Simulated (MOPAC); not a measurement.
# A workflow on C3H7NOSi (SMILES C/N=C/[SiH2]C=O), part 2 of 3

MOPAC 23.2.5.

### 4 The charge distribution at PM7 (run 3)

File job.mop:

```
PM7 LOCALIZE 1SCF ENPART SINGLET MULLIK AUX(PRECISION=6) T=10M THREADS=1
properties of C3H7NOSi

C 0.000000 1 0.000000 1 0.000000 1
N 1.451635 1 0.000000 1 0.000000 1
C 2.123799 1 1.088405 1 0.000000 1
Si 3.934488 1 0.809953 1 0.002329 1
C 4.291240 1 -1.025420 1 0.188214 1
O 5.280381 1 -1.454165 1 0.729586 1
H -0.485745 1 0.986861 1 0.005199 1
H -0.348570 1 -0.564078 1 0.886891 1
H -0.350020 1 -0.556193 1 -0.890715 1
H 1.711689 1 2.115522 1 -0.000516 1
H 4.544302 1 1.539042 1 1.102686 1
H 4.505928 1 1.217850 1 -1.271600 1
H 3.546443 1 -1.747278 1 -0.221791 1
```

On the command line:

```bash
$ mopac job.mop
```

job.out:

```text
MOPAC v23.2.5
PM7 CALCULATION RESULTS

 *  PM7        - The PM7 Hamiltonian to be used
 *  SINGLET    - SPIN STATE DEFINED AS A SINGLET
 *  1SCF       - DO 1 SCF AND THEN STOP
 *  THREADS=1  - MULTI-THREADING NOT USED
 *  AUX        - OUTPUT AUXILIARY INFORMATION
 *  ENPART     - ENERGY TO BE PARTITIONED INTO COMPONENTS
 *  LOCALIZE   - LOCALIZED ORBITALS TO BE PRINTED
 *  MULLIK     - THE MULLIKEN ANALYSIS TO BE PERFORMED
PM7 LOCALIZE 1SCF ENPART SINGLET MULLIK AUX(PRECISION=6) T=10M THREADS=1
 properties of C3H7NOSi

   ATOM   CHEMICAL          X               Y               Z
  NUMBER   SYMBOL      (ANGSTROMS)     (ANGSTROMS)     (ANGSTROMS)

     1       C          0.00000000  *   0.00000000  *   0.00000000  *
     2       N          1.45163500  *   0.00000000  *   0.00000000  *
     3       C          2.12379900  *   1.08840500  *   0.00000000  *
     4      Si          3.93448800  *   0.80995300  *   0.00232900  *
     5       C          4.29124000  *  -1.02542000  *   0.18821400  *
     6       O          5.28038100  *  -1.45416500  *   0.72958600  *
     7       H         -0.48574500  *   0.98686100  *   0.00519900  *
     8       H         -0.34857000  *  -0.56407800  *   0.88689100  *
     9       H         -0.35002000  *  -0.55619300  *  -0.89071500  *
    10       H          1.71168900  *   2.11552200  *  -0.00051600  *
    11       H          4.54430200  *   1.53904200  *   1.10268600  *
    12       H          4.50592800  *   1.21785000  *  -1.27160000  *
    13       H          3.54644300  *  -1.74727800  *  -0.22179100  *

          CARTESIAN COORDINATES

    NO.       ATOM           X           Y           Z

     1         C          0.0000      0.0000      0.0000
     2         N          1.4516      0.0000      0.0000
     3         C          2.1238      1.0884      0.0000
     4        Si          3.9345      0.8100      0.0023
     5         C          4.2912     -1.0254      0.1882
     6         O          5.2804     -1.4542      0.7296
     7         H         -0.4857      0.9869      0.0052
     8         H         -0.3486     -0.5641      0.8869
     9         H         -0.3500     -0.5562     -0.8907
    10         H          1.7117      2.1155     -0.0005
    11         H          4.5443      1.5390      1.1027
    12         H          4.5059      1.2179     -1.2716
    13         H          3.5464     -1.7473     -0.2218

           Empirical Formula: C3 H7 N O Si  =    13 atoms

      MOLECULAR POINT GROUP   :   C1

 SINGLET STATE CALCULATION

      RHF CALCULATION, NO. OF DOUBLY OCCUPIED LEVELS = 17

 -------------------------------------------------------------------------------
 PM7 LOCALIZE 1SCF ENPART SINGLET MULLIK AUX(PRECISION=6) T=10M THREADS=1
 properties of C3H7NOSi

     1SCF WAS SPECIFIED, SO BFGS WAS NOT USED
     SCF FIELD WAS ACHIEVED

                              PM7 CALCULATION

          FINAL HEAT OF FORMATION =        -23.03344 KCAL/MOL =     -96.37192 KJ/MOL

          COSMO AREA              =        146.95 SQUARE ANGSTROMS
          COSMO VOLUME            =        137.58 CUBIC ANGSTROMS

          IONIZATION POTENTIAL    =          9.497214 EV
          HOMO LUMO ENERGIES (EV) =         -9.497  0.388
          NO. OF FILLED LEVELS    =         17
          MOLECULAR WEIGHT        =        101.1799         POINT GROUP:  C1

          MOLECULAR DIMENSIONS (Angstroms)

            Atom       Atom       Distance
            H     7    O     6     6.30330
            H     8    H    12     4.37400
            H     9    H    11     3.51894

          SCF CALCULATIONS        =          1

          WALL-CLOCK TIME         =      0.016 SECONDS
          COMPUTATION TIME        =      0.016 SECONDS

   ATOM   CHEMICAL          X               Y               Z
  NUMBER   SYMBOL      (ANGSTROMS)     (ANGSTROMS)     (ANGSTROMS)

     1       C          0.00000000  *   0.00000000  *   0.00000000  *
     2       N          1.45163500  *   0.00000000  *   0.00000000  *
     3       C          2.12379900  *   1.08840500  *   0.00000000  *
     4      Si          3.93448800  *   0.80995300  *   0.00232900  *
     5       C          4.29124000  *  -1.02542000  *   0.18821400  *
     6       O          5.28038100  *  -1.45416500  *   0.72958600  *
     7       H         -0.48574500  *   0.98686100  *   0.00519900  *
     8       H         -0.34857000  *  -0.56407800  *   0.88689100  *
     9       H         -0.35002000  *  -0.55619300  *  -0.89071500  *
    10       H          1.71168900  *   2.11552200  *  -0.00051600  *
    11       H          4.54430200  *   1.53904200  *   1.10268600  *
    12       H          4.50592800  *   1.21785000  *  -1.27160000  *
    13       H          3.54644300  *  -1.74727800  *  -0.22179100  *

                             CARTESIAN COORDINATES

   1    C        0.000000000     0.000000000     0.000000000
   2    N        1.451635000     0.000000000     0.000000000
   3    C        2.123799000     1.088405000     0.000000000
   4   Si        3.934488000     0.809953000     0.002329000
   5    C        4.291240000    -1.025420000     0.188214000
   6    O        5.280381000    -1.454165000     0.729586000
   7    H       -0.485745000     0.986861000     0.005199000
   8    H       -0.348570000    -0.564078000     0.886891000
   9    H       -0.350020000    -0.556193000    -0.890715000
  10    H        1.711689000     2.115522000    -0.000516000
  11    H        4.544302000     1.539042000     1.102686000
  12    H        4.505928000     1.217850000    -1.271600000
  13    H        3.546443000    -1.747278000    -0.221791000

           Empirical Formula: C3 H7 N O Si  =    13 atoms

      MOLECULAR POINT GROUP   :   C1

                  EIGENVALUES
 -35.65293 -31.20988 -25.52639 -22.64999 -21.24884 -17.23912 -16.80614 -15.79343
 -15.43257 -14.79005 -14.19501 -13.87185 -13.06395 -12.46874 -11.51251 -10.18722
  -9.49721   0.38793   0.47374   0.82305   1.44752   2.50635   3.33373   4.84295
   5.03398   5.14437   5.15675   5.24992   5.72000   6.21377   7.46074  20.86725
  21.02009  21.63710  21.71116  22.02549

              NET ATOMIC CHARGES AND DIPOLE CONTRIBUTIONS

  ATOM NO.   TYPE          CHARGE      No. of ELECS.   s-Pop       p-Pop       d-Pop
    1          C          -0.314795        4.3148     1.06279     3.25200
    2          N          -0.301764        5.3018     1.73271     3.56905
    3          C          -0.147660        4.1477     1.12341     3.02425
    4         Si           0.082722        3.9173     0.87229     2.88131     0.16368
    5          C           0.202772        3.7972     1.17855     2.61868
    6          O          -0.384664        6.3847     1.87569     4.50897
    7          H           0.129305        0.8707     0.87069
    8          H           0.167048        0.8330     0.83295
    9          H           0.165156        0.8348     0.83484
   10          H           0.145179        0.8548     0.85482
   11          H           0.064277        0.9357     0.93572
   12          H           0.059992        0.9400     0.94001
   13          H           0.132433        0.8676     0.86757
 DIPOLE           X         Y         Z       TOTAL
 POINT-CHG.    -2.332     2.147    -1.323     3.435
 HYBRID        -1.031     0.058     0.208     1.054
 SUM           -3.363     2.205    -1.115     4.173

          ATOMIC ORBITAL ELECTRON POPULATIONS

     Atom    s        px        py        pz      x^2-y^2     xz        z^2       yz        xy
    1  C   1.06279   0.91472   1.15910   1.17818
    2  N   1.73271   1.12793   1.37168   1.06944
    3  C   1.12341   1.09952   0.98454   0.94019
    4 Si   0.87229   0.84416   0.95158   1.08557   0.04540   0.03005   0.03113   0.02249   0.03462
    5  C   1.17855   0.85332   1.03537   0.72999
    6  O   1.87569   1.35135   1.82488   1.33274
    7  H   0.87069
    8  H   0.83295
    9  H   0.83484
   10  H   0.85482
   11  H   0.93572
   12  H   0.94001
   13  H   0.86757

          NUMBER OF ITERATIONS =  13
          LOCALIZATION VALUE =   9.950658168

  NUMBER OF CENTERS  LMO ENERGY     COMPOSITION OF ORBITALS
                                    (AS PERCENT OF THE LMO)

   1    2.0010        -24.51497   N  2 56.10   C  3 43.01
   2    1.9788        -24.25114   O  6 57.50   C  5 41.80
   3    1.0087        -22.38827   O  6 99.57
   4    1.9970        -20.36221   N  2 56.09   C  1 43.14
   5    1.0260        -20.05578   N  2 98.72
   6    2.0153        -18.22709   C  5 56.25   H 13 42.38   SI 4  1.25
   7    2.0064        -18.20895   C  3 56.60   H 10 42.18
   8    1.9685        -17.47992   C  1 56.63   H  7 43.28
   9    1.9892        -17.19165   C  1 57.40   H  9 41.62
  10    1.9879        -17.17733   C  1 57.49   H  8 41.53
  11    1.9586        -16.77744   C  3 59.90   SI 4 38.95
  12    1.9765        -16.61944   C  5 56.39   SI 4 43.36
  13    2.0107        -14.66008   SI 4 52.92   H 12 46.62
  14    2.0030        -14.53768   SI 4 53.23   H 11 46.47
  15    1.8263        -14.00202   O  6 66.08   C  5 33.30
  16    2.0481        -12.84925   N  2 52.61   C  3 45.98
  17    1.0853        -11.84263   O  6 95.96   SI 4  1.68   C  5  1.56

                     LOCALIZED ORBITALS

    ROOT NO.    1           2           3           4           5           6

           -24.51497   -24.25114   -22.38827   -20.36221   -20.05578   -18.22709

  S  C   1  -0.01646     0.00162     0.00082    -0.30916    -0.00838     0.00015
 PX  C   1  -0.02652     0.00390     0.00207    -0.57728     0.01338     0.00046
 PY  C   1   0.02492     0.00034     0.00021    -0.05035    -0.02982     0.00042
 PZ  C   1   0.00006     0.00007     0.00002     0.00025    -0.00003     0.00000

  S  N   2   0.33277    -0.00343    -0.00151    -0.28545     0.82059    -0.00051
 PX  N   2   0.21934     0.00022    -0.00019     0.67672     0.23002     0.00207
 PY  N   2   0.63419    -0.00298    -0.00120    -0.14662    -0.51083     0.00020
 PZ  N   2  -0.00029    -0.00155    -0.00008     0.00050     0.00048     0.00114

  S  C   3   0.37407    -0.00263    -0.00109     0.02030    -0.01959    -0.01396
 PX  C   3  -0.34053    -0.00722    -0.00169     0.02259     0.02326    -0.02281
 PY  C   3  -0.41735    -0.00059    -0.00108    -0.04638    -0.03542     0.00189
 PZ  C   3  -0.00006     0.00162     0.00049     0.00004     0.00015     0.00011

  S Si   4   0.01055     0.00775     0.01776    -0.00639     0.00812     0.01208
 PX Si   4   0.00914    -0.01285     0.00235     0.04180     0.02183    -0.04418
 PY Si   4  -0.02529    -0.04275    -0.03689    -0.02231    -0.01685     0.04908
 PZ Si   4   0.00130    -0.00251     0.00229    -0.00019    -0.00126    -0.02082
 X2 Si   4   0.05892     0.01829    -0.00406     0.00761     0.02348    -0.07275
 XZ Si   4   0.00027    -0.00782     0.00641     0.00027     0.00034    -0.00174
 Z2 Si   4  -0.02261     0.02178    -0.00531    -0.00822    -0.02667    -0.03684
 YZ Si   4   0.00098     0.02796    -0.00554     0.00053     0.00009     0.01591
 XY Si   4   0.02951     0.04824    -0.01117     0.01848     0.04215     0.02543

  S  C   5  -0.00850    -0.35928    -0.03046    -0.01171    -0.01417     0.47464
 PX  C   5   0.00161    -0.44297     0.01563     0.00017     0.00035    -0.38287
 PY  C   5  -0.01444     0.18445    -0.01509    -0.01064    -0.00744    -0.37964
 PZ  C   5  -0.00024    -0.24220     0.00826     0.00201     0.00477    -0.21567

  S  O   6   0.00025    -0.28311     0.92607     0.00052     0.00128    -0.00401
 PX  O   6  -0.00114     0.57416     0.30320    -0.00127    -0.00236     0.00319
 PY  O   6   0.00273    -0.25725    -0.13724     0.00218     0.00368    -0.00925
 PZ  O   6   0.00000     0.31463     0.16523    -0.00107    -0.00390     0.00196

  S  H   7  -0.02349    -0.00011    -0.00007     0.01548     0.03930    -0.00053

  S  H   8   0.01317     0.00011    -0.00004    -0.00399    -0.00833     0.00036

  S  H   9   0.01301    -0.00019    -0.00008    -0.00385    -0.00808     0.00077

  S  H  10  -0.02012     0.00550     0.00149     0.03528     0.05835     0.00093

  S  H  11   0.00331     0.01794     0.00570    -0.00308    -0.00489    -0.00129

  S  H  12   0.00086     0.00614     0.00244    -0.00583    -0.00736    -0.01788

  S  H  13   0.00188     0.02230     0.02962     0.00677     0.01021     0.65102

    ROOT NO.    7           8           9          10          11          12

           -18.20895   -17.47992   -17.19165   -17.17733   -16.77744   -16.61944

  S  C   1  -0.01932     0.39029     0.37508     0.37516     0.03616     0.00483
 PX  C   1  -0.02121    -0.23614    -0.17666    -0.17598     0.06806     0.01071
 PY  C   1  -0.00826     0.59851    -0.32697    -0.33210     0.00422     0.00070
 PZ  C   1  -0.00003     0.00285    -0.54330     0.54124    -0.00001     0.00005

  S  N   2   0.00317     0.00206    -0.00924    -0.00933    -0.02161    -0.00694
 PX  N   2  -0.02756     0.01014    -0.01003    -0.01023     0.06251     0.00250
 PY  N   2  -0.00065     0.01298    -0.01996    -0.02010    -0.00897    -0.00743
 PZ  N   2   0.00013     0.00029    -0.06091     0.06077     0.00012    -0.00403

  S  C   3   0.44510    -0.01615     0.01661     0.01685     0.47092     0.00197
 PX  C   3  -0.24482     0.00861    -0.01260    -0.01265     0.60954     0.00140
 PY  C   3   0.55495     0.00413    -0.01952    -0.01979    -0.07551    -0.01334
 PZ  C   3  -0.00060    -0.00031     0.06524    -0.06507     0.00002     0.00383

  S Si   4   0.00817     0.00332     0.00028     0.00008     0.29770     0.29754
 PX Si   4   0.03391    -0.00379     0.00369     0.00386    -0.53574     0.09947
 PY Si   4   0.02748    -0.00101    -0.00343    -0.00264     0.07101    -0.56618
 PZ Si   4  -0.00159    -0.00011     0.00391    -0.00365     0.00107     0.07155
 X2 Si   4   0.02666     0.00271     0.00389     0.00340     0.07783    -0.07697
 XZ Si   4  -0.00019     0.00007    -0.00504     0.00508     0.00037     0.00260
 Z2 Si   4  -0.03788    -0.00183    -0.00125    -0.00209    -0.04412    -0.04273
 YZ Si   4  -0.00127     0.00001     0.00095    -0.00074    -0.00092    -0.01692
 XY Si   4  -0.07175     0.00084     0.00285     0.00308    -0.02868    -0.03831

  S  C   5   0.00673    -0.00125    -0.00206    -0.00116    -0.00544     0.48304
 PX  C   5   0.00501    -0.00059     0.00042     0.00043    -0.01583    -0.07172
 PY  C   5   0.00489    -0.00053    -0.00245    -0.00108     0.00962     0.56929
 PZ  C   5  -0.00519     0.00080     0.00027     0.00001     0.01109    -0.03594

  S  O   6  -0.00224     0.00018     0.00007    -0.00001     0.00383    -0.00581
 PX  O   6   0.00131    -0.00016    -0.00024    -0.00014    -0.00318     0.00994
 PY  O   6  -0.00423     0.00028     0.00068     0.00010     0.00293     0.00436
 PZ  O   6   0.00694    -0.00072    -0.00004    -0.00007    -0.01445     0.00572

  S  H   7   0.01159     0.65785     0.00723     0.00723    -0.00232     0.00021

  S  H   8   0.00107     0.00801     0.01570     0.64441     0.00056     0.00028

  S  H   9   0.00109     0.00794     0.64514     0.01560     0.00054    -0.00072

  S  H  10   0.64948     0.01107     0.00025     0.00010    -0.00892     0.01459

  S  H  11  -0.02246     0.00014    -0.00471     0.00477     0.00985     0.01261

  S  H  12  -0.01994    -0.00022     0.00518    -0.00572     0.01186     0.01299

  S  H  13   0.00073     0.00055     0.00098     0.00064    -0.00403    -0.03675

    ROOT NO.   13          14          15          16          17

           -14.66008   -14.53768   -14.00202   -12.84925   -11.84263

  S  C   1  -0.00175    -0.00229    -0.00001    -0.00006    -0.00239
 PX  C   1  -0.00335    -0.00455     0.00030     0.00005    -0.00584
 PY  C   1  -0.00008    -0.00009    -0.00007     0.00007    -0.00040
 PZ  C   1  -0.00028     0.00031    -0.00007     0.03116    -0.00022

  S  N   2   0.00317     0.00441    -0.00098    -0.00003     0.00425
 PX  N   2  -0.00059    -0.00075     0.00005    -0.00035     0.00125
 PY  N   2   0.00447     0.00658    -0.00067     0.00034     0.00390
 PZ  N   2   0.02579    -0.02352     0.00164     0.72530     0.00494

  S  C   3  -0.00182    -0.00350    -0.00617    -0.00015    -0.00561
 PX  C   3   0.00794     0.00820    -0.01206    -0.00069    -0.00573
 PY  C   3   0.00230     0.00548     0.00134     0.00034     0.00174
 PZ  C   3  -0.03077     0.02817    -0.00423     0.67810    -0.00300

  S Si   4   0.35753     0.35978     0.00400     0.00067    -0.02984
 PX Si   4   0.23468     0.25285    -0.01946    -0.00011    -0.01265
 PY Si   4   0.17708     0.31136    -0.00035    -0.00065     0.11871
 PZ Si   4  -0.55108     0.48036     0.01878     0.04684    -0.01408
 X2 Si   4   0.00413    -0.01084    -0.01040     0.00159    -0.00186
 XZ Si   4  -0.06241     0.05525     0.00724    -0.08739     0.01489
 Z2 Si   4   0.07107     0.03952     0.01820     0.00240    -0.01576
 YZ Si   4  -0.04238     0.06847    -0.05574    -0.00562    -0.01628
 XY Si   4   0.02169     0.04199     0.02861    -0.00066    -0.02670

  S  C   5  -0.00017     0.00275    -0.00095    -0.00174     0.01187
 PX  C   5   0.02041     0.00216    -0.27767    -0.00192     0.02572
 PY  C   5   0.00913     0.00795    -0.00388    -0.00440     0.12060
 PZ  C   5  -0.03870     0.02557     0.50586     0.00256     0.01527

  S  O   6   0.00098    -0.00267     0.00075     0.00019     0.00330
 PX  O   6  -0.01253     0.00976    -0.39307     0.00135     0.31496
 PY  O   6   0.00079    -0.00223    -0.00621     0.00105     0.90952
 PZ  O   6   0.01758    -0.00673     0.71150    -0.00201     0.18209

  S  H   7  -0.00023    -0.00046    -0.00013    -0.00015    -0.00019

  S  H   8  -0.00225     0.00276     0.00002    -0.02517    -0.00023

  S  H   9   0.00293    -0.00190     0.00018     0.02538     0.00103

  S  H  10   0.00368     0.00267     0.00388     0.00024    -0.00719

  S  H  11   0.01969     0.68170    -0.01180    -0.02929    -0.02365

  S  H  12   0.68277     0.01936     0.02598     0.03327    -0.02123

  S  H  13   0.00646     0.01464     0.00190    -0.00036     0.08243

          BONDING CONTRIBUTION OF EACH M.O.

  1.9775  1.9679  0.0260  1.9512  0.0828  1.9661  1.9794  1.9568  1.9652  1.9640
  1.9207  1.8992  1.9876  1.9845  1.8012  1.9988  0.2420 -1.9385 -1.8338 -1.9186
 -1.8356 -1.8955 -1.9923 -1.9480 -1.9559 -1.9930 -1.9571 -1.9613 -1.9216 -1.9275
 -1.8755 -0.0494 -0.0721 -0.1839 -0.2034 -0.2079

            For more detail of energy partitioning, add keyword 'LARGE'

                    Total contribution from hydrogen bonds:         0.000 disp.:   -0.760 Tot:    -0.760 kcal/mol

***  SUMMARY OF ENERGY PARTITION  ***
 ---------------------------------------
     ONE-CENTER TERMS

 ELECTRON-NUCLEAR  (ONE-ELECTRON)        -1524.7823 EV
 ELECTRON-ELECTRON (TWO-ELECTRON)          641.8024 EV

 TOTAL OF ONE-CENTER TERMS                -882.9798 EV
 ---------------------------------------
     TWO-CENTER TERMS

 RESONANCE ENERGY                         -164.3680 EV
 EXCHANGE ENERGY                           -68.9273 EV

 EXCHANGE + RESONANCE ENERGY:             -233.2953 EV

 ELECTRON-ELECTRON REPULSION              2474.0763 EV
 ELECTRON-NUCLEAR ATTRACTION             -5007.0441 EV
 NUCLEAR-NUCLEAR REPULSION                2603.8850 EV

 TOTAL ELECTROSTATIC INTERACTION            70.9171 EV

 GRAND TOTAL OF TWO-CENTER TERMS          -162.3782 EV
 ---------------------------------------
 ETOT (EONE + ETWO)                      -1045.3580 EV

           MULLIKEN POPULATION ANALYSIS

        MULLIKEN POPULATIONS AND CHARGES

      NO.  ATOM   POPULATION      CHARGE
        1    C     4.417511     -0.417511
        2    N     5.428571     -0.428571
        3    C     4.364666     -0.364666
        4   Si     3.333165      0.666835
        5    C     4.022929     -0.022929
        6    O     6.405910     -0.405910
        7    H     0.827136      0.172864
        8    H     0.784718      0.215282
        9    H     0.787079      0.212921
       10    H     0.825651      0.174349
       11    H     0.979032      0.020968
       12    H     0.986094      0.013906
       13    H     0.837537      0.162463

 *                    *
 * JOB ENDED NORMALLY *
 *                    *

 TOTAL JOB TIME:             0.02 SECONDS

 == MOPAC DONE ==
```

Run time: 0.04 s. Hardware: 1 thread of Arm Neoverse N1, shared host.

Atomic charges (e):

| atom | program's own | Mulliken |
| --- | --- | --- |
| C1 | -0.315 | -0.418 |
| N2 | -0.302 | -0.429 |
| C3 | -0.148 | -0.365 |
| Si4 | +0.083 | +0.667 |
| C5 | +0.203 | -0.023 |
| O6 | -0.385 | -0.406 |
| H7 | +0.129 | +0.173 |
| H8 | +0.167 | +0.215 |
| H9 | +0.165 | +0.213 |
| H10 | +0.145 | +0.174 |
| H11 | +0.064 | +0.021 |
| H12 | +0.060 | +0.014 |
| H13 | +0.132 | +0.162 |

### 5 The doublet anion: the energy at PM7 (run 4)

File job.mop:

```
1SCF DISP OPEN(1,1) CHARGE=-1 DOUBLET RHF PM7 AUX(PRECISION=6) THREADS=1
job C3H7NOSi

C      0.000000 +1     0.000000 +1     0.000000 +1
N      1.451635 +1     0.000000 +1     0.000000 +1
C      2.123799 +1     1.088405 +1     0.000000 +1
Si     3.934488 +1     0.809953 +1     0.002329 +1
C      4.291240 +1    -1.025420 +1     0.188214 +1
O      5.280381 +1    -1.454165 +1     0.729586 +1
H     -0.485745 +1     0.986861 +1     0.005199 +1
H     -0.348570 +1    -0.564078 +1     0.886891 +1
H     -0.350020 +1    -0.556193 +1    -0.890715 +1
H      1.711689 +1     2.115522 +1    -0.000516 +1
H      4.544302 +1     1.539042 +1     1.102686 +1
H      4.505928 +1     1.217850 +1    -1.271600 +1
H      3.546443 +1    -1.747278 +1    -0.221791 +1
```

On the command line:

```bash
$ mopac job.mop
```

job.out, shortened:

```text
MOPAC v23.2.5
PM7 CALCULATION RESULTS
[...]
           Empirical Formula: C3 H7 N O Si  =    13 atoms
      MOLECULAR POINT GROUP   :   C1
[...]
     SCF FIELD WAS ACHIEVED
[...]
                              SUM =        -19.35448 KCAL/MOL = FINAL HEAT OF FORMATION
          TOTAL ENERGY            =      -1045.19851 EV
          ELECTRONIC ENERGY       =      -3649.08347 EV
          CORE-CORE REPULSION     =       2603.88496 EV
          COSMO AREA              =        146.95 SQUARE ANGSTROMS
          COSMO VOLUME            =        137.58 CUBIC ANGSTROMS
          IONIZATION POTENTIAL    =          0.082925 EV          STATE:   1 DOUBLET A
          HOMO (SOMO) LUMO (EV)   =       -4.127 (  3.086)  5.345
          NO. OF FILLED LEVELS    =         17
          AND NO. OF OPEN LEVELS  =          1
          MOLECULAR WEIGHT        =        101.1799         POINT GROUP:  C1
[...]
 DIPOLE           X         Y         Z       TOTAL
 POINT-CHG.    -2.861     2.019    -1.159     3.688
 HYBRID        -1.051     0.241     0.261     1.110
 SUM           -3.912     2.260    -0.898     4.606
[...]
 * JOB ENDED NORMALLY *
[...]
```

Wall time 0.16 s (1 thread of Arm Neoverse N1, shared host).

(Part 2 of 3 ends here.)
